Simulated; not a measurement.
A first try at an atomisation energy of C3H8N, SMILES CC(C)[NH], using the program through its Python package.

Input file `c3h8n.xyz`:
```text
12

C    -0.27580    0.96240   -0.76280
C    -0.34760   -0.41860   -0.21920
C     0.92570   -0.72300    0.50490
N    -1.41150   -0.58300    0.67200
H    -1.24570    1.22040   -1.33990
H    -0.22740    1.76780    0.02280
H     0.54190    1.14480   -1.46140
H    -0.38590   -1.09100   -1.07210
H     1.82250   -0.60030   -0.10880
H     0.96070   -1.74990    0.92580
H     1.09910   -0.05200    1.39270
H    -1.37900    0.06720    1.48000
```

Script `tae.py`:
```python
from collections import Counter

import dft

CUTOFF = "cc-pVTZ"
FUNCTIONAL = "pbe"


def total_energy(molecule, charge=0, unpaired=0):
    calc = molecule.calculation().basis(CUTOFF).functional(FUNCTIONAL)
    if charge:
        calc = calc.charge(charge)
    if unpaired:
        calc = calc.spin("collinear", total=unpaired)
    report = calc.run(threads=1).report
    if report["published_state_doubts"]:
        print("  doubts:", report["published_state_doubts"])
    return report["free_energy_ev"]


def main() -> None:
    c3h8n = dft.Crystal.molecule_from_extxyz("c3h8n.xyz")

    unpaired = {"C": 2, "N": 3, "H": 1}
    counts = Counter(site.symbol for site in c3h8n.cartesian_sites)
    atom_energy = {s: total_energy(dft.Crystal.molecule().atom(s, (0, 0, 0)), 0, unpaired[s]) for s in counts}
    whole = total_energy(c3h8n, 0, 1)
    for s, e in atom_energy.items():
        print(f"{s:2s} x{counts[s]}  {e:14.5f} eV")
    print(f"C3H8N: {whole:.5f} eV")
    split = sum(counts[s] * e for s, e in atom_energy.items()) - whole
    print(f"atomisation energy (no zero-point term): {96.485332 * split:.1f} kJ/mol, {split / sum(counts.values()):.3f} eV an atom")


if __name__ == "__main__":
    main()
```

```console
$ python tae.py
Traceback (most recent call last):
  File "tae.py", line 36, in <module>
    main()
    ~~~~^^
  File "tae.py", line 26, in main
    atom_energy = {s: total_energy(dft.Crystal.molecule().atom(s, (0, 0, 0)), 0, unpaired[s]) for s in counts}
                      ~~~~~~~~~~~~^^^^^^^^^^^^^^^^^^^^^^^^^^^^^^^^^^^^^^^^^^^^^^^^^^^^^^^^^^^^^^
  File "tae.py", line 10, in total_energy
    calc = molecule.calculation().basis(CUTOFF).functional(FUNCTIONAL)
           ~~~~~~~~~~~~~~~~~~~~~~~~~~~~^^^^^^^^
  ...
dft.errors.InputError: .basis: cutoff (an energy: a number in eV, or e.g. 30 * az.Ry) is a number, got 'cc-pVTZ'
```
(Library frames cut from the traceback.)

Find the fault and give the corrected script.

The fault: the basis name must go under gaussian=. The correction:

```diff
--- before
+++ after
@@ -4,3 +4,3 @@
 
-CUTOFF = "cc-pVTZ"
+BASIS_SET = "cc-pVTZ"
 FUNCTIONAL = "pbe"
@@ -9,3 +9,3 @@
 def total_energy(molecule, charge=0, unpaired=0):
-    calc = molecule.calculation().basis(CUTOFF).functional(FUNCTIONAL)
+    calc = molecule.calculation().basis(gaussian=BASIS_SET).functional(FUNCTIONAL)
     if charge:
```

After the fix:

Running `python tae.py` prints:
```text
C  x3     -1028.45225 eV
N  x1     -1483.82804 eV
H  x8       -13.59534 eV
C3H8N: -4724.77495 eV
atomisation energy (no zero-point term): 4518.2 kJ/mol, 3.902 eV an atom
```

Caveats:
- Total energies depend on the basis set; only differences at equal settings carry meaning.
- The geometry is a force-field or estimated start, not a minimum of this method, and the basis set is short of its limit. All parts are taken at fixed geometry, without zero-point energy.
- The run takes the species as open-shell (spin multiplicity 2), which needn't be its ground state.
- This functional overbinds, so such energies come out a few per cent too high (LDA far more).
- Timing: 11 s on 1 thread of Arm Neoverse V1, with other jobs on the host, peak memory 0.37 GiB.
